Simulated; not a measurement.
**AlCl2H4NS: two geometries relaxed**

Aim: relax the geometries before and after the reaction (ligand exchange), and see whether they are two minima and how far apart in energy. Meant to form: Al1–S7, H9–N2; to break: Al1–N2, H9–S7. The start is a guess near the saddle point, from which both ends are pulled out.

Method: RKS PBE-D4/def2-SVP.

## Step 1: The starting structure

Bond lengths: Al1–N2 2.270 Å, N2–H3 1.060 Å, N2–H4 1.060 Å, Al1–Cl5 2.230 Å, Al1–Cl6 2.230 Å, Al1–S7 2.560 Å, S7–H8 1.400 Å. Angles: Al1–N2–H3 120.0°, Al1–N2–H4 120.0°, H3–N2–H4 120.0°, N2–Al1–Cl5 120.0°, N2–Al1–Cl6 120.0°, N2–Al1–S7 71.6°, Cl5–Al1–Cl6 120.0°, Cl5–Al1–S7 114.2°, Cl6–Al1–S7 84.6°, Al1–S7–H8 109.5°.

Coordinates:

```xyz
9

Al    0.0000    0.0000    0.0000
N     0.0000    0.0000    2.2700
H    -0.8770   -0.2713    2.8000
H     0.8770    0.2713    2.8000
Cl    1.9312    0.0000   -1.1150
Cl   -1.9312    0.0000   -1.1150
S    -0.7448    2.3124    0.8072
H    -2.0341    2.5805    0.3318
H    -0.3952    1.2269    2.0190
```

## Step 2: A restrained relaxation towards end A

Springs on the bonds that form and break draw the guess towards this end; the thresholds are loose.

Input file input.yaml:

```yaml
crystal:
  periodic: [false, false, false]
  atoms:
    - { symbol: Al, position_ang: [0.0, 0.0, 0.0] }
    - { symbol: "N", position_ang: [0.0, 0.0, 2.27] }
    - { symbol: H, position_ang: [-0.877, -0.2713, 2.8] }
    - { symbol: H, position_ang: [0.877, 0.2713, 2.8] }
    - { symbol: Cl, position_ang: [1.9312, 0.0, -1.115] }
    - { symbol: Cl, position_ang: [-1.9312, 0.0, -1.115] }
    - { symbol: S, position_ang: [-0.7448, 2.3124, 0.8072] }
    - { symbol: H, position_ang: [-2.0341, 2.5805, 0.3318] }
    - { symbol: H, position_ang: [-0.3952, 1.2269, 2.019] }
basis:
  gaussian: { orbitals: def2-SVP }
hamiltonian:
  xc: pbe
  dispersion: d4
relax:
  f_tol: 0.15
  max_steps: 25
  restrain:
    - { distance: [0, 6], at: 3.46, k: 30.0 }
    - { distance: [8, 1], at: 2.26, k: 30.0 }
    - { distance: [0, 1], at: 1.92, k: 30.0 }
    - { distance: [8, 6], at: 1.4, k: 30.0 }
output:
  orbitals: {}
```

Run with:

```sh
$ dft run input.yaml --threads 2 --pin off --max-ram 3072MiB --backend cpu --events-out ev --progress --plain --runs-dir out
```

The program printed, cut to the lines that bear on the results:

```text
Warning: RAYON_NUM_THREADS=2 ignored (pool sized by the plan → 2); use --threads N
[...]
Functional definition: PBE
[...]
1192 factors; their error is unknown
[...]
mean field -44001.35795470 eV, -1617.0200796437 hartree, gradient 4.3e-5 eV, S^2 0.000000; 0 other end points of the search recorded, 0 dependent functions left out
[...]
reference -44001.35799282 eV, -1617.0200810443 hartree; 37, 37 occupied and 69, 69 virtual orbitals, 1192 factors
relax step   1: F+E_penalty+E_count = -44001.61981507 eV  Δ(F+E_penalty+E_count) = +0.000e0 eV  max|allowed force component| = 2.318e0 eV/Å  E_restraint = 28.48047021 eV  max|allowed force component, restraints' pulls added| = 2.987e1 eV/Å  Δτ_max = 0.0000 Å  (28 SCF iters, accepted)
[...]
relax step   3: F+E_penalty+E_count = -44001.19739063 eV  Δ(F+E_penalty+E_count) = -7.122e-2 eV  max|allowed force component| = 1.903e0 eV/Å  E_restraint = 3.36424774 eV  max|allowed force component, restraints' pulls added| = 9.900e0 eV/Å  Δτ_max = 0.1948 Å  (34 SCF iters, accepted)
[...]
relax step   5: F+E_penalty+E_count = -44002.68375553 eV  Δ(F+E_penalty+E_count) = -6.917e-1 eV  max|allowed force component| = 1.002e0 eV/Å  E_restraint = 0.04554721 eV  max|allowed force component, restraints' pulls added| = 1.035e0 eV/Å  Δτ_max = 0.1948 Å  (34 SCF iters, accepted)
[...]
relax step   9: F+E_penalty+E_count = -44002.87687629 eV  Δ(F+E_penalty+E_count) = -3.362e-3 eV  max|allowed force component| = 1.542e0 eV/Å  E_restraint = 0.03728722 eV  max|allowed force component, restraints' pulls added| = 3.945e-2 eV/Å  Δτ_max = 0.0596 Å  (27 SCF iters, accepted)
  distance Al 0 - S 6 = 3.4502 Å
  distance H 8 - N 1 = 2.2582 Å
  distance Al 0 - N 1 = 1.8718 Å
  distance H 8 - S 6 = 1.3919 Å
1192 factors; their error is unknown
[...]
mean field -44002.63037444 eV, -1617.0668402066 hartree, gradient 2.0e-5 eV, S^2 0.000000; 1 other end points of the search recorded, 0 dependent functions left out
[...]
reference -44002.63041294 eV, -1617.0668416216 hartree; 37, 37 occupied and 69, 69 virtual orbitals, 1192 factors
Total energy: -44002.87691479 eV, -1617.0759003973 hartree
Atom 0 at     0.045938    -0.182048     0.146321 Å, force    -0.157072     0.337903     1.542227 eV/Å
Atom 1 at    -0.018590    -0.143856     2.016643 Å, force     0.029667     0.016292    -1.490142 eV/Å
Atom 2 at    -0.805371    -0.563856     2.519922 Å, force     0.006928     0.000843    -0.003660 eV/Å
Atom 3 at     0.835749    -0.199653     2.577932 Å, force     0.004357    -0.001385     0.001997 eV/Å
Atom 4 at     1.889465     0.006557    -0.842311 Å, force     0.007289    -0.005811    -0.004773 eV/Å
Atom 5 at    -1.744131    -0.604797    -0.881191 Å, force     0.017680    -0.002746     0.002397 eV/Å
Atom 6 at    -0.774184     3.091990     0.861791 Å, force     0.126207    -0.494884     0.092735 eV/Å
Atom 7 at    -2.056504     2.681534     0.661865 Å, force    -0.023466    -0.002761    -0.014445 eV/Å
Atom 8 at    -0.546472     2.033927     1.737027 Å, force    -0.011590     0.152550    -0.126336 eV/Å
Dipole moment:    -0.132055    -0.196610     0.545529 e Å
```

It took 25 s on 2 threads of Arm Neoverse V1, shared host; peak memory 0.15 GiB.

Relaxation path:

| step | energy from step 1 (eV) | largest force component (eV/Å) |
| --- | --- | --- |
| 1 | 0.0000 | 2.3184 |
| 2 | 0.4936 | 2.2232 |
| 3 | 0.4224 | 1.9032 |
| 4 | -0.3723 | 1.5870 |
| 5 | -1.0639 | 1.0019 |
| 6 | -1.1952 | 1.5755 |
| 7 | -1.2414 | 1.6585 |
| 8 | -1.2537 | 1.5901 |
| 9 | -1.2571 | 1.5422 |

Step 1 is the start. Energies and forces in the table leave out the springs, which the log lists apart; the run stops on the force with the springs' pull added.

After: Bond lengths: Al1–N2 1.872 Å, N2–H3 1.024 Å, N2–H4 1.024 Å, Al1–Cl5 2.100 Å, Al1–Cl6 2.107 Å, S7–H8 1.361 Å, S7–H9 1.392 Å. Angles: Al1–N2–H3 120.6°, Al1–N2–H4 121.2°, H3–N2–H4 110.4°, N2–Al1–Cl5 119.9°, N2–Al1–Cl6 117.5°, Cl5–Al1–Cl6 122.3°, H8–S7–H9 91.0°.

Pairs that crossed the distance rule for bonds on the way: came closer S7–H9; moved apart Al1–S7.

## Step 3: Relaxing end A

It starts where the restrained run ended.

Input file input.yaml:

```yaml
crystal:
  periodic: [false, false, false]
  atoms:
    - { symbol: Al, position_ang: [0.045938, -0.182048, 0.146321] }
    - { symbol: "N", position_ang: [-0.01859, -0.143856, 2.016643] }
    - { symbol: H, position_ang: [-0.805371, -0.563856, 2.519922] }
    - { symbol: H, position_ang: [0.835749, -0.199653, 2.577932] }
    - { symbol: Cl, position_ang: [1.889465, 0.006557, -0.842311] }
    - { symbol: Cl, position_ang: [-1.744131, -0.604797, -0.881191] }
    - { symbol: S, position_ang: [-0.774184, 3.09199, 0.861791] }
    - { symbol: H, position_ang: [-2.056504, 2.681534, 0.661865] }
    - { symbol: H, position_ang: [-0.546472, 2.033927, 1.737027] }
basis:
  gaussian: { orbitals: def2-SVP }
hamiltonian:
  xc: pbe
  dispersion: d4
relax:
  f_tol: 0.03
  max_steps: 50
```

Run with:

```sh
$ dft run input.yaml --threads 2 --pin off --max-ram 3072MiB --backend cpu --events-out ev --progress --plain --runs-dir out
```

The program printed, cut to the lines that bear on the results:

```text
Warning: RAYON_NUM_THREADS=2 ignored (pool sized by the plan → 2); use --threads N
[...]
[... 1 set-up line as earlier in the session ...]
[...]
1192 factors; their error is unknown
[...]
mean field -44002.63037441 eV, -1617.0668402055 hartree, gradient 6.4e-5 eV, S^2 0.000000; 0 other end points of the search recorded, 0 dependent functions left out
[...]
reference -44002.63041320 eV, -1617.0668416311 hartree; 37, 37 occupied and 69, 69 virtual orbitals, 1192 factors
relax step   1: F+E_penalty+E_count = -44002.87687626 eV  Δ(F+E_penalty+E_count) = +0.000e0 eV  max|allowed force component| = 1.542e0 eV/Å  Δτ_max = 0.0000 Å  (27 SCF iters, accepted)
[...]
relax step   6: F+E_penalty+E_count = -44003.27435594 eV  Δ(F+E_penalty+E_count) = -1.279e-2 eV  max|allowed force component| = 1.489e-1 eV/Å  Δτ_max = 0.0828 Å  (27 SCF iters, accepted)
[...]
Total energy: -44004.49583654 eV, -1617.1353946744 hartree
Atom 0 at    -0.226561     0.707378     0.120441 Å, force     0.005587     0.000765     0.006573 eV/Å
Atom 1 at    -0.072949     0.137895     2.076524 Å, force     0.013718    -0.019242    -0.025996 eV/Å
Atom 2 at    -0.772630    -0.583312     2.306195 Å, force    -0.006649    -0.000244     0.005104 eV/Å
Atom 3 at     0.864209    -0.250474     2.260726 Å, force     0.004808    -0.000026     0.006640 eV/Å
Atom 4 at     1.757242     0.203120    -0.511358 Å, force    -0.008914    -0.002802     0.000820 eV/Å
Atom 5 at    -1.822251    -0.591025    -0.487829 Å, force     0.003365     0.001385     0.000998 eV/Å
Atom 6 at    -0.669771     2.880142     0.221974 Å, force    -0.018969     0.002222     0.001395 eV/Å
Atom 7 at    -2.012622     2.670220     0.111916 Å, force     0.014520     0.003758    -0.002764 eV/Å
Atom 8 at    -0.218767     0.945854     2.699411 Å, force    -0.007466     0.014185     0.007229 eV/Å
Dipole moment:    -0.099877    -0.289792     1.229258 e Å
```

Run time: 53 s. Hardware: 2 threads of Arm Neoverse V1, shared host; peak memory 0.15 GiB.

The steps of the relaxation:

| step | energy from step 1 (eV) | largest force component (eV/Å) |
| --- | --- | --- |
| 1 | 0.0000 | 1.5422 |
| 2 | -0.1588 | 0.6151 |
| 3 | -0.3098 | 0.3791 |
| 4 | -0.3579 | 0.5639 |
| 5 | -0.3847 | 0.2341 |
| 6 | -0.3975 | 0.1489 |
| 7 | -0.4075 | 0.2038 |
| 8 | -0.4639 | 0.8910 |
| 9 | -0.6405 | 1.1243 |
| 10 | -1.0542 | 1.4600 |
| 11 | -1.1706 | 4.5025 |
| 12 | -1.4758 | 0.6334 |
| 13 | -1.5486 | 0.7426 |
| 14x | -1.4738 | 1.4133 |
| 15 | -1.5807 | 0.8549 |
| 16 | -1.6097 | 0.0770 |
| 17 | -1.6161 | 0.1238 |
| 18 | -1.6179 | 0.0729 |
| 19 | -1.6184 | 0.0759 |
| 20 | -1.6189 | 0.0260 |

Step 1 is the start. 1 step was tried and not accepted (14; marked x where the table lists them).

After: Bond lengths: Al1–N2 2.043 Å, N2–H3 1.031 Å, N2–H4 1.031 Å, Al1–Cl5 2.142 Å, Al1–Cl6 2.145 Å, Al1–S7 2.220 Å, S7–H8 1.364 Å, N2–H9 1.031 Å. Angles: Al1–N2–H3 110.9°, Al1–N2–H4 110.1°, Al1–N2–H9 110.5°, H3–N2–H4 108.3°, H3–N2–H9 108.5°, H4–N2–H9 108.4°, N2–Al1–Cl5 98.5°, N2–Al1–Cl6 99.1°, N2–Al1–S7 104.1°, Cl5–Al1–Cl6 117.6°, Cl5–Al1–S7 115.4°, Cl6–Al1–S7 117.2°, Al1–S7–H8 92.4°.

Pairs that crossed the distance rule for bonds on the way: came closer Al1–S7, N2–H9; moved apart S7–H9.

[end of part 1 of 2]
